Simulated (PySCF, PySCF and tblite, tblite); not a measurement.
# C₅H₇F₂NO: conformers and averaged spectra, part 2 of 3

PySCF and tblite. Atoms count from 0.

## (5) Shieldings, conformer 1: PBE0/pcSseg-1

What the job is given:

```
{"job": {"xc": "PBE0", "basis": "pcSseg-1", "kind": "nmr", "pop": true}, "charge": 0, "multiplicity": 1}
C     -1.118696    -1.038443     0.492623
N     -0.978777     0.070372    -0.414217
C     -1.934525     0.998024    -0.604478
O     -1.841959     1.947920    -1.343079
C      0.279629     0.186612    -1.125680
C      1.390382     0.603296    -0.208346
C      2.439370    -0.148687     0.054290
F      2.672099    -1.353419    -0.457904
F      3.434657     0.186123     0.866130
H     -0.383748    -0.973148     1.299145
H     -2.116694    -1.035003     0.925881
H     -0.966364    -1.980907    -0.039154
H     -2.840278     0.792109    -0.006185
H      0.129575     0.958186    -1.887858
H      0.518160    -0.767272    -1.605053
H      1.309571     1.563181     0.275178
```

Output:

```text
coarse grid: 14096 points
cycle   1  E = -523.4988124139  dE =  1.560e+00  |g| = 1.024e+00  |ddm| = 3.549e+00
cycle   2  E = -522.8486902129  dE =  6.501e-01  |g| = 2.072e+00  |ddm| = 2.488e+00
cycle   3  E = -523.6837961765  dE = -8.351e-01  |g| = 2.908e-01  |ddm| = 1.987e+00
cycle   4  E = -523.6973214252  dE = -1.353e-02  |g| = 1.261e-01  |ddm| = 2.710e-01
cycle   5  E = -523.7002070930  dE = -2.886e-03  |g| = 3.231e-02  |ddm| = 9.831e-02
cycle   6  E = -523.7004211323  dE = -2.140e-04  |g| = 1.101e-02  |ddm| = 3.157e-02
cycle   7  E = -523.7004432314  dE = -2.210e-05  |g| = 2.943e-03  |ddm| = 8.345e-03
cycle   8  E = -523.7004448897  dE = -1.658e-06  |g| = 8.109e-04  |ddm| = 2.406e-03
final grid: 139056 points
cycle   9  E = -523.7743122421  dE = -3.224e-05  |g| = 1.212e-02  |ddm| = 2.647e-02
cycle  10  E = -523.7742353331  dE =  7.691e-05  |g| = 2.338e-02  |ddm| = 2.427e-02
cycle  11  E = -523.7743408570  dE = -1.055e-04  |g| = 2.560e-03  |ddm| = 1.736e-02
cycle  12  E = -523.7743421565  dE = -1.299e-06  |g| = 4.202e-04  |ddm| = 1.756e-03
cycle  13  E = -523.7743421795  dE = -2.304e-08  |g| = 1.595e-04  |ddm| = 3.654e-04
cycle  14  E = -523.7743421836  dE = -4.108e-09  |g| = 4.221e-05  |ddm| = 1.333e-04
cycle  15  E = -523.7743421840  dE = -3.611e-10  |g| = 1.605e-05  |ddm| = 4.450e-05
converged SCF energy = -523.7743421840

GIAO shielding tensors (ppm)
atom      isotropic    diamagn.    paramagn.     s11        s22        s33       span
  0 C      152.735     246.701     -93.966    130.601    141.861    185.744     55.143
  1 N      135.133     333.986    -198.853      9.815    167.524    228.059    218.244
  2 C       24.491     245.600    -221.110    -65.422     60.890     78.004    143.427
  3 O      -78.111     400.739    -478.850   -367.595   -190.600    323.863    691.458
  4 C      147.678     247.070     -99.392    117.673    152.499    172.864     55.191
  5 C      104.813     258.605    -153.792     44.855    113.961    155.621    110.766
  6 C       14.631     250.219    -235.588    -79.111     45.567     77.437    156.548
  7 F      261.680     475.011    -213.331    208.973    266.517    309.550    100.577
  8 F      252.120     471.490    -219.370    205.543    233.559    317.257    111.714
  9 H       28.634      31.464      -2.830     23.856     28.280     33.766      9.911
 10 H       28.652      30.405      -1.753     25.173     26.869     33.914      8.742
 11 H       29.126      30.234      -1.108     25.225     26.606     35.547     10.322
 12 H       23.717      28.086      -4.369     19.905     24.486     26.759      6.854
 13 H       26.242      30.519      -4.277     21.142     26.232     31.352     10.209
 14 H       28.603      31.557      -2.954     23.698     28.412     33.699     10.001
 15 H       27.459      32.082      -4.623     23.647     28.094     30.635      6.988
```

Wall time 33 s (1 thread of Arm Neoverse V1, shared host); peak memory 0.83 GiB.

Key values: HOMO -7.34 eV, LUMO 0.25 eV; dipole 3.15 D.

The fields below are evaluated on a grid from the run's orbitals.

Frontier orbitals at PBE0/pcSseg-1, with the share of their density that lies nearest to each atom:

```tsv
orbital	energy (eV)	lies on
HOMO	-7.34	N1 42 %; O3 27 %
LUMO	0.25	C6 32 %; C5 22 %; C2 9 %
```

ELF in a plane through or near 7 of the atoms.

Ten even steps from '0' (0.00) to '9' (1.00):
```
0000000000000000000000000000
0000000000000000000000000000
0000000000000000000000000000
0000000000000000234431000000
0000000000000001578873000000
0000000133210001685884000000
0000000145641000377751000000
0000000156664100155530000000
0000342478517336773598500000
0001566338646258775999910000
0001565318863047741699800000
0001332357730026740025200000
0000000011101784189820000000
0000000000004997399990000000
0000000000004886489990000000
0000000000000221037730000000
0000000000000000000000000000
0000000000000000000000000000
0000000000000000000000000000
0000000000000000000000000000
```
The map spans 12.1 Å across and 9.2 Å up, centred on the molecule. Atoms in the plane (x, y in Å): C0 (1.0, -1.4), C2 (2.0, 0.8), O3 (2.1, 2.0), C5 (-1.3, 0.7), C6 (-2.5, 0.0), H10 (1.9, -1.7), H12 (2.9, 0.2).

On the surface of density 0.002 e/bohr³ the electrostatic potential runs from -1.90 V near O3 to 1.24 V near H10.

## (6) Shieldings, conformer 2: PBE0/pcSseg-1

What the job is given:

```
{"job": {"xc": "PBE0", "basis": "pcSseg-1", "kind": "nmr", "pop": false}, "charge": 0, "multiplicity": 1}
C     -1.120090     0.629254     1.123938
N     -0.946627    -0.310726     0.040022
C     -1.639795    -1.465388     0.029871
O     -2.444846    -1.803693     0.860905
C      0.048339     0.010127    -0.954655
C      1.439607    -0.195434    -0.421353
C      2.332991     0.767946    -0.325182
F      2.150192     2.026742    -0.705889
F      3.561593     0.621839     0.150775
H     -1.878651     0.225989     1.792138
H     -0.186538     0.763903     1.673804
H     -1.449695     1.595767     0.737704
H     -1.397240    -2.086407    -0.853198
H     -0.078987     1.050299    -1.270465
H     -0.102662    -0.642153    -1.820329
H      1.704811    -1.179122    -0.069498
```

Output:

```text
coarse grid: 14096 points
cycle   1  E = -523.4984453238  dE =  1.563e+00  |g| = 1.023e+00  |ddm| = 3.550e+00
cycle   2  E = -522.8277126374  dE =  6.707e-01  |g| = 2.092e+00  |ddm| = 2.560e+00
cycle   3  E = -523.6818677189  dE = -8.542e-01  |g| = 2.991e-01  |ddm| = 2.076e+00
cycle   4  E = -523.6960573240  dE = -1.419e-02  |g| = 1.360e-01  |ddm| = 2.890e-01
cycle   5  E = -523.6995716999  dE = -3.514e-03  |g| = 3.257e-02  |ddm| = 1.079e-01
cycle   6  E = -523.6997791802  dE = -2.075e-04  |g| = 1.127e-02  |ddm| = 3.110e-02
cycle   7  E = -523.6998019854  dE = -2.281e-05  |g| = 3.029e-03  |ddm| = 8.781e-03
cycle   8  E = -523.6998037403  dE = -1.755e-06  |g| = 8.492e-04  |ddm| = 2.534e-03
final grid: 139056 points
cycle   9  E = -523.7734592619  dE = -3.072e-05  |g| = 1.270e-02  |ddm| = 2.820e-02
cycle  10  E = -523.7733717479  dE =  8.751e-05  |g| = 2.485e-02  |ddm| = 2.561e-02
cycle  11  E = -523.7734903093  dE = -1.186e-04  |g| = 2.568e-03  |ddm| = 1.850e-02
cycle  12  E = -523.7734916493  dE = -1.340e-06  |g| = 3.961e-04  |ddm| = 1.793e-03
cycle  13  E = -523.7734916700  dE = -2.071e-08  |g| = 1.496e-04  |ddm| = 3.376e-04
cycle  14  E = -523.7734916736  dE = -3.531e-09  |g| = 3.333e-05  |ddm| = 1.163e-04
cycle  15  E = -523.7734916738  dE = -2.183e-10  |g| = 1.202e-05  |ddm| = 3.392e-05
converged SCF energy = -523.7734916738

GIAO shielding tensors (ppm)
atom      isotropic    diamagn.    paramagn.     s11        s22        s33       span
  0 C      158.465     247.374     -88.909    132.307    157.770    185.318     53.012
  1 N      134.311     332.965    -198.654     19.962    168.780    214.191    194.229
  2 C       25.283     246.923    -221.640    -66.152     63.751     78.250    144.402
  3 O      -84.445     398.291    -482.736   -378.562   -194.887    320.114    698.677
  4 C      141.180     245.289    -104.109    117.594    133.289    172.658     55.064
  5 C      103.515     259.064    -155.549     45.416    114.805    150.325    104.909
  6 C       15.766     249.663    -233.897    -76.974     46.709     77.563    154.537
  7 F      259.274     474.788    -215.514    203.747    266.823    307.251    103.505
  8 F      251.185     471.063    -219.879    201.976    233.964    317.614    115.639
  9 H       27.166      30.499      -3.333     22.069     27.049     32.380     10.311
 10 H       29.262      31.455      -2.193     24.128     28.983     34.675     10.547
 11 H       29.676      30.282      -0.606     25.273     27.109     36.646     11.373
 12 H       23.676      28.793      -5.117     20.001     24.582     26.444      6.443
 13 H       27.943      31.352      -3.409     23.526     27.927     32.376      8.850
 14 H       27.665      30.562      -2.896     23.087     27.063     32.846      9.759
 15 H       27.551      31.808      -4.257     24.195     28.178     30.281      6.087
```

Run time: 23 s. Hardware: 1 thread of Arm Neoverse V1, shared host; peak memory 0.83 GiB.

This run: HOMO -7.34 eV, LUMO 0.05 eV; dipole 2.85 D.

## (7) Shieldings, conformer 3: PBE0/pcSseg-1

What the job is given:

```
{"job": {"xc": "PBE0", "basis": "pcSseg-1", "kind": "nmr", "pop": false}, "charge": 0, "multiplicity": 1}
C     -1.415814     0.305914     0.962838
N     -0.802355    -0.032819    -0.294111
C     -1.094814     0.587692    -1.453123
O     -0.615103     0.306860    -2.524255
C      0.172139    -1.097364    -0.299698
C      1.535467    -0.706563     0.193765
C      1.976849     0.514729     0.413618
F      1.297567     1.649489     0.300198
F      3.210544     0.786341     0.833922
H     -2.089326     1.148458     0.823310
H     -1.986167    -0.544497     1.347655
H     -0.661022     0.581850     1.701701
H     -1.844406     1.387142    -1.322593
H      0.267196    -1.431928    -1.340574
H     -0.195878    -1.934496     0.304199
H      2.237525    -1.511863     0.341737
```

Output:

```text
coarse grid: 14096 points
cycle   1  E = -523.4960259290  dE =  1.568e+00  |g| = 1.019e+00  |ddm| = 3.571e+00
cycle   2  E = -522.8632084254  dE =  6.328e-01  |g| = 2.056e+00  |ddm| = 2.477e+00
cycle   3  E = -523.6785631338  dE = -8.154e-01  |g| = 2.885e-01  |ddm| = 1.966e+00
cycle   4  E = -523.6923599208  dE = -1.380e-02  |g| = 1.146e-01  |ddm| = 2.659e-01
cycle   5  E = -523.6946532184  dE = -2.293e-03  |g| = 2.729e-02  |ddm| = 8.538e-02
cycle   6  E = -523.6948153409  dE = -1.621e-04  |g| = 1.012e-02  |ddm| = 2.988e-02
cycle   7  E = -523.6948346977  dE = -1.936e-05  |g| = 3.020e-03  |ddm| = 8.219e-03
cycle   8  E = -523.6948364793  dE = -1.782e-06  |g| = 7.522e-04  |ddm| = 2.523e-03
final grid: 139056 points
cycle   9  E = -523.7702654925  dE = -3.161e-05  |g| = 1.251e-02  |ddm| = 2.461e-02
cycle  10  E = -523.7701838393  dE =  8.165e-05  |g| = 2.417e-02  |ddm| = 2.520e-02
cycle  11  E = -523.7702959325  dE = -1.121e-04  |g| = 2.526e-03  |ddm| = 1.799e-02
cycle  12  E = -523.7702972117  dE = -1.279e-06  |g| = 4.083e-04  |ddm| = 1.792e-03
cycle  13  E = -523.7702972324  dE = -2.071e-08  |g| = 1.741e-04  |ddm| = 3.803e-04
cycle  14  E = -523.7702972375  dE = -5.037e-09  |g| = 4.128e-05  |ddm| = 1.488e-04
cycle  15  E = -523.7702972378  dE = -3.404e-10  |g| = 1.780e-05  |ddm| = 4.417e-05
converged SCF energy = -523.7702972378

GIAO shielding tensors (ppm)
atom      isotropic    diamagn.    paramagn.     s11        s22        s33       span
  0 C      151.652     245.951     -94.298    129.143    139.564    186.250     57.106
  1 N      140.504     334.438    -193.935     19.568    172.642    229.300    209.732
  2 C       23.250     246.413    -223.163    -66.941     57.496     79.194    146.135
  3 O      -84.410     401.210    -485.620   -375.544   -200.636    322.948    698.492
  4 C      146.278     245.799     -99.521    122.955    151.564    164.315     41.360
  5 C      106.332     259.004    -152.672     47.873    119.366    151.757    103.884
  6 C       18.838     248.479    -229.641    -70.036     47.291     79.257    149.293
  7 F      266.952     477.317    -210.365    213.597    275.526    311.733     98.135
  8 F      247.913     471.595    -223.682    207.856    208.467    327.417    119.561
  9 H       28.546      30.314      -1.768     25.478     26.409     33.750      8.272
 10 H       28.994      29.387      -0.392     24.333     26.605     36.045     11.712
 11 H       28.711      31.189      -2.478     23.562     28.848     33.722     10.159
 12 H       23.685      28.842      -5.157     20.263     24.136     26.656      6.393
 13 H       26.166      30.215      -4.050     21.855     25.568     31.073      9.218
 14 H       28.817      30.734      -1.918     23.465     27.904     35.081     11.616
 15 H       27.590      29.944      -2.354     23.953     28.324     30.493      6.540
```

Run time: 24 s. Hardware: 1 thread of Arm Neoverse V1, shared host; peak memory 0.86 GiB.

This run: HOMO -7.32 eV, LUMO 0.56 eV; dipole 4.03 D.

## (8) Shieldings, conformer 4: PBE0/pcSseg-1

What the job is given:

```
{"job": {"xc": "PBE0", "basis": "pcSseg-1", "kind": "nmr", "pop": false}, "charge": 0, "multiplicity": 1}
C     -1.583702     0.050436    -1.157657
N     -0.826114     0.455434     0.003892
C     -1.433583     0.550357     1.203666
O     -2.604893     0.350251     1.407637
C      0.599424     0.637525    -0.147005
C      1.339145    -0.667428    -0.029114
C      2.230177    -0.913005     0.909477
F      2.626858    -0.052024     1.838094
F      2.887028    -2.055483     1.052254
H     -1.493032     0.798467    -1.947636
H     -1.242304    -0.914873    -1.535898
H     -2.626113    -0.033778    -0.855669
H     -0.730465     0.853303     2.000733
H      0.957341     1.332551     0.616478
H      0.787679     1.072732    -1.134234
H      1.104956    -1.455522    -0.725471
```

Output:

```text
coarse grid: 14096 points
cycle   1  E = -523.4962505628  dE =  1.561e+00  |g| = 1.022e+00  |ddm| = 3.555e+00
cycle   2  E = -522.8508849312  dE =  6.454e-01  |g| = 2.068e+00  |ddm| = 2.548e+00
cycle   3  E = -523.6798379459  dE = -8.290e-01  |g| = 2.919e-01  |ddm| = 2.058e+00
cycle   4  E = -523.6932981254  dE = -1.346e-02  |g| = 1.317e-01  |ddm| = 2.756e-01
cycle   5  E = -523.6965497932  dE = -3.252e-03  |g| = 3.389e-02  |ddm| = 1.088e-01
cycle   6  E = -523.6967857661  dE = -2.360e-04  |g| = 1.126e-02  |ddm| = 3.371e-02
cycle   7  E = -523.6968083677  dE = -2.260e-05  |g| = 3.011e-03  |ddm| = 8.642e-03
cycle   8  E = -523.6968101129  dE = -1.745e-06  |g| = 7.968e-04  |ddm| = 2.633e-03
final grid: 139056 points
cycle   9  E = -523.7715862428  dE = -3.583e-05  |g| = 1.225e-02  |ddm| = 2.912e-02
cycle  10  E = -523.7715098192  dE =  7.642e-05  |g| = 2.339e-02  |ddm| = 2.420e-02
cycle  11  E = -523.7716153516  dE = -1.055e-04  |g| = 2.747e-03  |ddm| = 1.750e-02
cycle  12  E = -523.7716168855  dE = -1.534e-06  |g| = 4.212e-04  |ddm| = 1.965e-03
cycle  13  E = -523.7716169077  dE = -2.218e-08  |g| = 1.643e-04  |ddm| = 3.499e-04
cycle  14  E = -523.7716169120  dE = -4.287e-09  |g| = 3.211e-05  |ddm| = 1.229e-04
cycle  15  E = -523.7716169122  dE = -1.951e-10  |g| = 1.283e-05  |ddm| = 3.197e-05
converged SCF energy = -523.7716169122

GIAO shielding tensors (ppm)
atom      isotropic    diamagn.    paramagn.     s11        s22        s33       span
  0 C      157.476     246.357     -88.881    131.984    155.154    185.288     53.304
  1 N      134.357     333.045    -198.688     23.428    168.502    211.141    187.713
  2 C       23.706     248.188    -224.482    -67.664     57.475     81.308    148.972
  3 O      -91.750     398.221    -489.971   -396.792   -204.202    325.744    722.536
  4 C      141.664     245.286    -103.622    119.090    133.330    172.573     53.483
  5 C      105.044     259.372    -154.328     36.185    115.597    163.350    127.166
  6 C       16.324     249.691    -233.367    -70.440     45.229     74.182    144.622
  7 F      259.038     474.625    -215.587    203.675    268.205    305.233    101.558
  8 F      254.521     471.008    -216.488    213.123    231.867    318.571    105.448
  9 H       29.592      29.393       0.199     24.634     27.505     36.638     12.003
 10 H       29.369      30.819      -1.450     23.906     28.555     35.644     11.738
 11 H       27.061      29.973      -2.912     22.051     26.932     32.201     10.150
 12 H       23.595      29.964      -6.369     19.631     25.230     25.924      6.293
 13 H       27.406      31.627      -4.221     23.070     27.784     31.364      8.294
 14 H       28.209      30.560      -2.351     23.490     28.019     33.117      9.627
 15 H       26.978      31.981      -5.004     22.963     27.211     30.760      7.797
```

Run time: 23 s. Hardware: 1 thread of Arm Neoverse V1, shared host; peak memory 0.84 GiB.

In short: HOMO -7.27 eV, LUMO 0.16 eV; dipole 3.75 D.

(Continued in part 3 of 3.)
